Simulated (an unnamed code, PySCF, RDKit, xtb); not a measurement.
**C7H7ClO: ranking a sample of isomers**

A sample of isomers of C7H7ClO is drawn. Aim: find which of them has the lowest free energy at 298.15 K, then its properties. The sample is small against all isomers, and the most stable one of this formula need not be in it.

Plan: many cheap relaxations first (GFN2-xTB), then density-functional screening, relaxation at B3LYP-D3(BJ)/def2-SVP, vibrations (at GFN2-xTB) and a final energy. The numbers are computed, not measured.

### 1 Possible bonding patterns

Isomers were taken from a list of plausible structures; this is a sample, not all of them. That gives 14 candidates.

| label | SMILES | spin |
| --- | --- | --- |
| c136 | O[C@@H]1C=CC=CC(Cl)=C1 | singlet |
| c154 | COC1=CC=C/C1=C\Cl | singlet |
| c156 | OCC1=C(Cl)[C@@H]2C=C[C@H]12 | singlet |
| c175 | Cc1cc(O)cc(Cl)c1 | singlet |
| c343 | ClCC1=C[C@@H]2C=C[C@H]1O2 | singlet |
| c368 | C=C/C=C\C(=C=O)CCl | singlet |
| c404 | Cc1cc(Cl)ccc1O | singlet |
| c495 | C=C(CCl)c1ccco1 | singlet |
| c621 | C=C1COC=C(Cl)C1=C | singlet |
| c747 | C#C[C@]1(COC)C=C1Cl | singlet |
| c792 | CC1=C(C=O)CC(Cl)=C1 | singlet |
| c857 | C#C[C@](Cl)(C=C)CC=O | singlet |
| c897 | CC#CCCC(Cl)=C=O | singlet |
| c952 | O=CC#C[C@H]1C[C@H](Cl)C1 | singlet |

Candidates are built by distance geometry, with a force field where one applies, in up to four conformers (letters a to d).

### 2 Cheap relaxation of all starts

All 33 starts are relaxed the same way. One of them, c495a (taken from a list of plausible isomers, embedded by distance geometry and MMFF94), in full:

The input, start.xyz:

```xyz
16
c495a
C      0.486484    -0.214997    -1.985684
C      0.881844     0.246653    -0.828888
C      1.262438     1.674135    -0.658895
C      0.871200    -0.678524     0.278746
C      1.295485    -0.534088     1.633056
C      1.051700    -1.713305     2.325797
C      0.498785    -2.620199     1.458497
Cl     3.021148     1.839784    -0.550142
O      0.385682    -1.982733     0.229744
H      0.449011     0.391889    -2.892013
H      0.178333    -1.275381    -2.165054
H      0.845743     2.166412     0.213088
H      0.959526     2.285800    -1.571108
H      1.736815     0.423844     1.986838
H      1.262385    -1.914973     3.363793
H      0.189141    -3.567230     1.504880
```

Command:

```bash
$ xtb start.xyz --gfn 2 --opt
```

Log, cut to the lines that bear on the results:

```text
* xtb version 6.7.1
[...]
          :  # basis functions                  49          :
[...]
          :  # electrons                        48          :
[...]
          :  Hamiltonian                  GFN2-xTB          :
[...]
          :  net charge                          0          :
          :  unpaired electrons                  0          :
[...]
   *** convergence criteria satisfied after 14 iterations ***
[...]
   *** GEOMETRY OPTIMIZATION CONVERGED AFTER 12 ITERATIONS ***
[...]
   *** convergence criteria satisfied after 3 iterations ***
[...]
         ::                     SUMMARY                     ::
         :::::::::::::::::::::::::::::::::::::::::::::::::::::
         :: total energy             -27.138153545269 Eh    ::
         :: gradient norm              0.000342289771 Eh/a0 ::
         :: HOMO-LUMO gap              3.373408769949 eV    ::
         ::.................................................::
         :: SCC energy               -27.490029111069 Eh    ::
         :: -> isotropic ES            0.013749982255 Eh    ::
         :: -> anisotropic ES          0.001456270804 Eh    ::
         :: -> anisotropic XC          0.011039586036 Eh    ::
         :: -> dispersion             -0.013493090094 Eh    ::
         :: repulsion energy           0.351875565800 Eh    ::
         :: add. restraining           0.000000000000 Eh    ::
         :: total charge               0.000000000000 e     ::
         :::::::::::::::::::::::::::::::::::::::::::::::::::::
[...]
        24        2.0000           -0.3834337             -10.4338 (HOMO)
        25                         -0.2594632              -7.0604 (LUMO)
[...]
          | TOTAL ENERGY              -27.138153545269 Eh   |
          | GRADIENT NORM               0.000342289771 Eh/α |
          | HOMO-LUMO GAP               3.373408769949 eV   |
           -------------------------------------------------
[...]
```

### 3 The minima found

33 of the 33 relaxations converged; 3 ended on a minimum already found. 30 distinct structures remain, the lowest 22 here:

| label | start | SMILES after | spin | energy (kcal/mol) |
| --- | --- | --- | --- | --- |
| c175a | drawn | Cc1cc(O)cc(Cl)c1 | singlet | 0.0 |
| c404a | drawn | Cc1cc(Cl)ccc1O | singlet | 0.8 |
| c495a | drawn | C=C(CCl)c1ccco1 | singlet | 24.8 |
| c495b | drawn | C=C(CCl)c1ccco1 | singlet | 25.3 |
| c792b | drawn | CC1=C(C=O)CC(Cl)=C1 | singlet | 25.3 |
| c792a | drawn | CC1=C(C=O)CC(Cl)=C1 | singlet | 25.7 |
| c495c | drawn | C=C(CCl)c1ccco1 | singlet | 26.2 |
| c154a | drawn | COC1=CC=C/C1=C\Cl | singlet | 39.2 |
| c621a | drawn | C=C1COC=C(Cl)C1=C | singlet | 40.1 |
| c136a | drawn | O[C@@H]1C=CC=CC(Cl)=C1 | singlet | 42.0 |
| c343a | drawn | ClCC1=C[C@@H]2C=C[C@H]1O2 | singlet | 47.2 |
| c343b | drawn | ClCC1=C[C@@H]2C=C[C@H]1O2 | singlet | 48.1 |
| c343c | drawn | ClCC1=C[C@@H]2C=C[C@H]1O2 | singlet | 48.2 |
| c368a | drawn | C=C/C=C\C(=C=O)CCl | singlet | 59.3 |
| c368c | drawn | C=C/C=C\C(=C=O)CCl | singlet | 62.1 |
| c368d | drawn | C=C/C=C\C(=C=O)CCl | singlet | 63.2 |
| c952b | drawn | O=CC#C[C@H]1C[C@H](Cl)C1 | singlet | 64.1 |
| c897a | drawn | CC#CCCC(Cl)=C=O | singlet | 65.2 |
| c897c | drawn | CC#CCCC(Cl)=C=O | singlet | 65.7 |
| c897b | drawn | CC#CCCC(Cl)=C=O | singlet | 66.1 |
| c156b | drawn | OCC1=C(Cl)[C@@H]2C=C[C@H]12 | singlet | 71.7 |
| c156a | drawn | OCC1=C(Cl)[C@@H]2C=C[C@H]12 | singlet | 71.8 |

### 4 Second filter: single points

A choice of the minima (the low ones first, few conformers of a pattern, up to a cap) and the lowest that fell apart get a single point at r2SCAN-D4/def2-SVP on the tight-binding geometry, and one at HF/STO-3G for comparison. The lowest singlets are also tried as triplets at the same geometry (label ending in t). The first, c175a:

The input, input.yaml:

```yaml
crystal:
  periodic: [false, false, false]
  atoms:
    - {symbol: C, position_ang: [0.649591, -2.206767, 0.057494]}
    - {symbol: C, position_ang: [-0.108923, -0.931216, -0.141556]}
    - {symbol: C, position_ang: [-0.005892, -0.232448, -1.333312]}
    - {symbol: C, position_ang: [-0.690753, 0.964146, -1.515809]}
    - {symbol: C, position_ang: [-1.489449, 1.471047, -0.497626]}
    - {symbol: C, position_ang: [-1.585196, 0.765333, 0.689487]}
    - {symbol: C, position_ang: [-0.907175, -0.424243, 0.878777]}
    - {symbol: Cl, position_ang: [-2.578819, 1.392173, 1.958278]}
    - {symbol: O, position_ang: [-0.554118, 1.606221, -2.703752]}
    - {symbol: H, position_ang: [0.135762, -2.858949, 0.759078]}
    - {symbol: H, position_ang: [0.779789, -2.730583, -0.886029]}
    - {symbol: H, position_ang: [1.638638, -1.988991, 0.460963]}
    - {symbol: H, position_ang: [0.605524, -0.602726, -2.140647]}
    - {symbol: H, position_ang: [-1.076674, 2.417481, -2.701002]}
    - {symbol: H, position_ang: [-2.028303, 2.398653, -0.627314]}
    - {symbol: H, position_ang: [-0.998760, -0.954695, 1.813318]}
basis:
  gaussian: {orbitals: def2-SVP}
scf: {lower_state_search: off}
hamiltonian: {xc: r2scan, dispersion: d4}
```

Command:

```bash
$ dft run input.yaml --threads 4 --pin off --max-ram 7830MiB --events-out events.jsonl --progress --plain --runs-dir runs
```

Log, cut to the lines that bear on the results:

```text
Warning: RAYON_NUM_THREADS=4 ignored (pool sized by the plan → 4); use --threads N
Functional definition: r2SCAN
  name "r2SCAN"
[...]
1850 factors; their error is unknown
[...]
mean field -21925.96006874 eV, -805.7641705766 hartree, gradient 2.6e-6 eV, S^2 0.000000; 0 other end points of the search recorded, 0 dependent functions left out
reference -21925.96007901 eV, -805.7641709543 hartree; 37, 37 occupied and 128, 128 virtual orbitals, 1850 factors
Total energy: -21926.08798653 eV, -805.7688714689 hartree
Checks for a lower state left out: stability, starts, cluster_reference, orbital_swaps, neighbouring_geometries, increment
```

It took 2.6 s on 4 threads of Arm Neoverse V2, shared host; peak memory 0.24 GiB.

Relative energies in kcal/mol, each column from its lowest structure that stays in one piece:

| label | SMILES | spin | GFN2-xTB | HF/STO-3G | r2SCAN-D4/def2-SVP |
| --- | --- | --- | --- | --- | --- |
| c404a | Cc1cc(Cl)ccc1O | singlet | 0.8 | 0.0 | 0.0 |
| c175a | Cc1cc(O)cc(Cl)c1 | singlet | 0.0 | 0.3 | 0.3 |
| c792a | CC1=C(C=O)CC(Cl)=C1 | singlet | 25.7 | 31.3 | 23.9 |
| c792b | CC1=C(C=O)CC(Cl)=C1 | singlet | 25.3 | 30.7 | 24.7 |
| c495a | C=C(CCl)c1ccco1 | singlet | 24.8 | 25.4 | 31.6 |
| c495b | C=C(CCl)c1ccco1 | singlet | 25.3 | 25.8 | 33.4 |
| c792at | CC1=C(C=O)CC(Cl)=C1 | triplet | – | – | 79.2 |
| c404at | Cc1cc(Cl)ccc1O | triplet | – | – | 87.8 |
| c175at | Cc1cc(O)cc(Cl)c1 | triplet | – | – | 91.4 |

### 5 Relaxing the best candidates

3 candidates are relaxed at B3LYP-D3(BJ)/def2-SVP (chosen among the lowest in one piece). The first, c404a:

The input, input.yaml:

```yaml
crystal:
  periodic: [false, false, false]
  atoms:
    - {symbol: C, position_ang: [-0.411641, -2.298343, 0.078126]}
    - {symbol: C, position_ang: [-0.510162, -0.870434, -0.354244]}
    - {symbol: C, position_ang: [-0.828465, -0.517912, -1.653709]}
    - {symbol: C, position_ang: [-0.912046, 0.815813, -2.023381]}
    - {symbol: C, position_ang: [-0.678889, 1.821694, -1.104544]}
    - {symbol: C, position_ang: [-0.359273, 1.479354, 0.198217]}
    - {symbol: C, position_ang: [-0.273349, 0.147822, 0.578690]}
    - {symbol: Cl, position_ang: [-1.311000, 1.222880, -3.658149]}
    - {symbol: O, position_ang: [0.037831, -0.217835, 1.852538]}
    - {symbol: H, position_ang: [-1.106150, -2.487917, 0.894853]}
    - {symbol: H, position_ang: [0.589881, -2.503807, 0.452727]}
    - {symbol: H, position_ang: [-0.631649, -2.971433, -0.745062]}
    - {symbol: H, position_ang: [-1.014181, -1.288651, -2.385784]}
    - {symbol: H, position_ang: [-0.743975, 2.856774, -1.397909]}
    - {symbol: H, position_ang: [-0.174707, 2.257948, 0.926204]}
    - {symbol: H, position_ang: [0.177007, 0.569867, 2.391883]}
basis:
  gaussian:
    orbitals: def2-SVP
hamiltonian:
  xc: {name: B3LYP}
  dispersion: d3bj
scf:
  lower_state_search: off
relax:
  f_tol: 0.006
```

Command:

```bash
$ dft run input.yaml --threads 4 --pin off --max-ram 7830MiB --events-out events.jsonl --progress --plain --runs-dir runs
```

Log, cut to the lines that bear on the results:

```text
Warning: RAYON_NUM_THREADS=4 ignored (pool sized by the plan → 4); use --threads N
[...]
Functional definition: B3LYP
  name "B3LYP"
[...]
1875 factors; integrals over basis functions are off by at most 3.5e-4 eV
[...]
mean field -21932.46371858 eV, -806.0031752998 hartree, gradient 2.4e-6 eV, S^2 0.000000; 0 other end points of the search recorded, 0 dependent functions left out
[...]
Atom 12 at    -1.018933    -1.293276    -2.402212 Å, force    -0.000035     0.000284    -0.000002 eV/Å
Atom 13 at    -0.748050     2.887794    -1.413055 Å, force    -0.000259    -0.000314     0.000027 eV/Å
Atom 14 at    -0.170329     2.283918     0.939717 Å, force     0.000130    -0.000194     0.000215 eV/Å
Atom 15 at     0.180241     0.556625     2.402219 Å, force     0.000112    -0.000805     0.000386 eV/Å
Dipole moment:     0.119700     0.095013     0.481567 e Å
Checks for a lower state left out: stability, starts, cluster_reference, orbital_swaps, neighbouring_geometries, increment
```

It took 17 s on 4 threads of Arm Neoverse V2, shared host; peak memory 0.52 GiB.

Energy change by step (eV): 0.0000, -0.0467, -0.0508, -0.0509, -0.0509, -0.0509.

After the run. Bond lengths: C1–C2 1.504 Å, C2–C3 1.397 Å, C3–C4 1.399 Å, C4–C5 1.393 Å, C5–C6 1.397 Å, C2–C7 1.410 Å, C6–C7 1.398 Å, C4–Cl8 1.751 Å, C7–O9 1.361 Å, C1–H10 1.102 Å, C1–H11 1.102 Å, C1–H12 1.099 Å, C3–H13 1.091 Å, C5–H14 1.091 Å, C6–H15 1.094 Å, O9–H16 0.966 Å. Some angles: C1–C2–C3 122.2°, C1–C2–C7 119.5°, C3–C2–C7 118.3°, C2–C3–C4 121.0°, C3–C4–C5 120.6°, C3–C4–Cl8 119.6°, C5–C4–Cl8 119.9°, C4–C5–C6 119.0°, C5–C6–C7 120.6°, C2–C7–C6 120.6°.

### 6 Ranking at B3LYP-D3(BJ)/def2-SVP

| label | spin | r2SCAN-D4/def2-SVP (kcal/mol) | B3LYP-D3(BJ)/def2-SVP, relaxed (kcal/mol) | time |
| --- | --- | --- | --- | --- |
| c404a | singlet | 0.0 | 0.0 | 17 s |
| c175a | singlet | 0.3 | 0.3 | 17 s |
| c792a | singlet | 23.9 | 23.9 | 17 s |

c404a: Bond lengths: C1–C2 1.504 Å, C2–C3 1.397 Å, C3–C4 1.399 Å, C4–C5 1.393 Å, C5–C6 1.397 Å, C2–C7 1.410 Å, C6–C7 1.398 Å, C4–Cl8 1.751 Å, C7–O9 1.361 Å, C1–H10 1.102 Å, C1–H11 1.102 Å, C1–H12 1.099 Å, C3–H13 1.091 Å, C5–H14 1.091 Å, C6–H15 1.094 Å, O9–H16 0.966 Å. Some angles: C1–C2–C3 122.2°, C1–C2–C7 119.5°, C3–C2–C7 118.3°, C2–C3–C4 121.0°, C3–C4–C5 120.6°, C3–C4–Cl8 119.6°, C5–C4–Cl8 119.9°, C4–C5–C6 119.0°, C5–C6–C7 120.6°, C2–C7–C6 120.6°.

c175a: Bond lengths: C1–C2 1.508 Å, C2–C3 1.398 Å, C3–C4 1.401 Å, C4–C5 1.401 Å, C5–C6 1.396 Å, C2–C7 1.404 Å, C6–C7 1.394 Å, C6–Cl8 1.750 Å, C4–O9 1.357 Å, C1–H10 1.100 Å, C1–H11 1.100 Å, C1–H12 1.104 Å, C3–H13 1.092 Å, O9–H14 0.966 Å, C5–H15 1.092 Å, C7–H16 1.091 Å. Some angles: C1–C2–C3 120.4°, C1–C2–C7 120.2°, C3–C2–C7 119.4°, C2–C3–C4 120.6°, C3–C4–C5 120.2°, C3–C4–O9 117.6°, C5–C4–O9 122.2°, C4–C5–C6 118.6°, C5–C6–C7 121.8°, C5–C6–Cl8 118.8°.

c792a: Bond lengths: C1–C2 1.495 Å, C2–C3 1.374 Å, C3–C4 1.454 Å, C3–C5 1.505 Å, C5–C6 1.498 Å, C2–C7 1.464 Å, C6–C7 1.356 Å, C6–Cl8 1.722 Å, C4–O9 1.217 Å, C1–H10 1.103 Å, C1–H11 1.097 Å, C1–H12 1.103 Å, C4–H13 1.120 Å, C5–H14 1.104 Å, C5–H15 1.104 Å, C7–H16 1.090 Å. Some angles: C1–C2–C3 128.8°, C1–C2–C7 122.3°, C3–C2–C7 108.9°, C2–C3–C4 128.3°, C2–C3–C5 109.5°, C4–C3–C5 122.2°, C3–C4–O9 124.0°, C3–C5–C6 102.3°, C5–C6–C7 110.8°, C5–C6–Cl8 122.5°.

### 7 Harmonic analysis of the finalists

The lowest few in one piece go on as finalists. In this search the thermal terms come from GFN2-xTB at its own nearest minimum. The first, c404a:

The input, start.xyz:

```xyz
16
c404a
C     -0.409144    -2.309443     0.088373
C     -0.508629    -0.874316    -0.348760
C     -0.830475    -0.515557    -1.659993
C     -0.915542     0.828221    -2.038442
C     -0.680198     1.841825    -1.111842
C     -0.357377     1.496757     0.202812
C     -0.270998     0.154934     0.585861
Cl    -1.321803     1.236156    -3.692399
O      0.040386    -0.226516     1.854552
H     -1.111822    -2.521302     0.910640
H      0.597752    -2.535232     0.475886
H     -0.625848    -2.994768    -0.742900
H     -1.018933    -1.293276    -2.402212
H     -0.748050     2.887794    -1.413055
H     -0.170329     2.283918     0.939717
H      0.180241     0.556625     2.402219
```

Command:

```bash
$ xtb start.xyz --gfn 2 --ohess tight
```

Log, cut to the lines that bear on the results:

```text
[...]
         ::                     SUMMARY                     ::
         :::::::::::::::::::::::::::::::::::::::::::::::::::::
         :: total energy             -27.176345442991 Eh    ::
         :: gradient norm              0.000097447742 Eh/a0 ::
         :: HOMO-LUMO gap              3.998694986785 eV    ::
         ::.................................................::
         :: SCC energy               -27.536869444148 Eh    ::
         :: -> isotropic ES            0.025009369653 Eh    ::
         :: -> anisotropic ES          0.002180746391 Eh    ::
         :: -> anisotropic XC          0.008629949787 Eh    ::
         :: -> dispersion             -0.013621929234 Eh    ::
         :: repulsion energy           0.360524001157 Eh    ::
         :: add. restraining           0.000000000000 Eh    ::
         :: total charge              -0.000000000000 e     ::
         :::::::::::::::::::::::::::::::::::::::::::::::::::::
[...]
          | TOTAL ENERGY              -27.176345443687 Eh   |
          | TOTAL ENTHALPY            -27.047551862930 Eh   |
          | TOTAL FREE ENERGY         -27.091057127828 Eh   |
          | GRADIENT NORM               0.000092860145 Eh/α |
[...]
```

### 8 Thermal terms of the finalists

As xtb prints them, at 298.15 K, with its own treatment of low modes:

| label | SMILES | spin | lowest mode (cm⁻¹) | zero-point (kcal/mol) | G − E (kcal/mol) |
| --- | --- | --- | --- | --- | --- |
| c404a | Cc1cc(Cl)ccc1O | singlet | 66 | 74.8 | 53.5 |
| c175a | Cc1cc(O)cc(Cl)c1 | singlet | 15 | 74.7 | 53.3 |
| c792a | CC1=C(C=O)CC(Cl)=C1 | singlet | 50 | 73.6 | 51.6 |

### 9 Last filter: a higher level

Single points at CCSD(T)/def2-SVP + MP2/def2-TZVPP - MP2/def2-SVP on the refined geometries decide the order.

c404a, CCSD(T)/def2-SVP:

The input, input.yaml:

```yaml
crystal:
  periodic: [false, false, false]
  atoms:
    - {symbol: C, position_ang: [-0.409144, -2.309443, 0.088373]}
    - {symbol: C, position_ang: [-0.508629, -0.874316, -0.348760]}
    - {symbol: C, position_ang: [-0.830475, -0.515557, -1.659993]}
    - {symbol: C, position_ang: [-0.915542, 0.828221, -2.038442]}
    - {symbol: C, position_ang: [-0.680198, 1.841825, -1.111842]}
    - {symbol: C, position_ang: [-0.357377, 1.496757, 0.202812]}
    - {symbol: C, position_ang: [-0.270998, 0.154934, 0.585861]}
    - {symbol: Cl, position_ang: [-1.321803, 1.236156, -3.692399]}
    - {symbol: O, position_ang: [0.040386, -0.226516, 1.854552]}
    - {symbol: H, position_ang: [-1.111822, -2.521302, 0.910640]}
    - {symbol: H, position_ang: [0.597752, -2.535232, 0.475886]}
    - {symbol: H, position_ang: [-0.625848, -2.994768, -0.742900]}
    - {symbol: H, position_ang: [-1.018933, -1.293276, -2.402212]}
    - {symbol: H, position_ang: [-0.748050, 2.887794, -1.413055]}
    - {symbol: H, position_ang: [-0.170329, 2.283918, 0.939717]}
    - {symbol: H, position_ang: [0.180241, 0.556625, 2.402219]}
basis:
  gaussian: {orbitals: def2-SVP}
correlation: {method: ccsd_t, frozen_orbitals: {H: 0, Cl: 5, O: 1, C: 1}}
```

Command:

```bash
$ dft run input.yaml --threads 4 --pin off --max-ram 7830MiB --events-out events.jsonl --progress --plain --runs-dir runs
```

Log, cut to the lines that bear on the results:

```text
Warning: RAYON_NUM_THREADS=4 ignored (pool sized by the plan → 4); use --threads N
Functional definition: HF
  name "HF"
[...]
1676 factors; integrals over basis functions are off by at most 1.5e-3 eV
[...]
mean field -21853.80155437 eV, -803.1123940844 hartree, gradient 2.1e-6 eV, S^2 0.000000; 0 other end points of the search recorded, 0 dependent functions left out; unrestricted orbitals would lower it
13 core orbitals not correlated: weight in the atoms' cores, before any rotation towards them, 1.000 or more for the frozen orbitals, at most 0.000 for the correlated occupied ones
reference -21853.80155437 eV, -803.1123940844 hartree; 24, 24 occupied and 128, 128 virtual orbitals, 1676 factors
second order -33.79157504 eV of doubles, -0.00000000 eV of singles
cycle   1  -34.15301029 eV  change   -3.6e-1 eV  update   1.4e-1
[...]
cycle   9  -35.26824893 eV  change   -5.8e-6 eV  update   3.1e-5
perturbative correction -1.39010106 eV, -0.0510852716 hartree
Total energy: -21890.45990435 eV, -804.4595635983 hartree
```

Wall time 65 s (4 threads of Arm Neoverse V2, shared host); peak memory 1.9 GiB.

### 10 c404a at MP2/def2-TZVPP

Changes to input.yaml since step 9:

```diff
@@ -20,3 +20,6 @@
 basis:
-  gaussian: {orbitals: def2-SVP}
-correlation: {method: ccsd_t, frozen_orbitals: {H: 0, Cl: 5, O: 1, C: 1}}
+  gaussian:
+    orbitals: def2-TZVPP
+correlation:
+  method: mp2
+  frozen_orbitals: {H: 0, Cl: 5, O: 1, C: 1}
```

Command:

```bash
$ dft run input.yaml --threads 4 --pin off --max-ram 7830MiB --events-out events.jsonl --progress --plain --runs-dir runs
```

Log, cut to the lines that bear on the results:

```text
Warning: RAYON_NUM_THREADS=4 ignored (pool sized by the plan → 4); use --threads N
Functional definition: HF
  name "HF"
[...]
2361 factors; integrals over basis functions are off by at most 1.1e-3 eV
[...]
mean field -21868.57253939 eV, -803.6552177717 hartree, gradient 1.3e-6 eV, S^2 0.000000; 0 other end points of the search recorded, 0 dependent functions left out; unrestricted orbitals would lower it
13 core orbitals not correlated: weight in the atoms' cores, before any rotation towards them, 1.000 or more for the frozen orbitals, at most 0.000 for the correlated occupied ones
reference -21868.57253939 eV, -803.6552177717 hartree; 24, 24 occupied and 351, 351 virtual orbitals, 2361 factors
second order -42.04383890 eV of doubles, -0.00000000 eV of singles
Total energy: -21910.61637829 eV, -805.2003003529 hartree
```

It took 15 s on 4 threads of Arm Neoverse V2, shared host; peak memory 1.7 GiB.

(Part 1 of 2 ends here.)
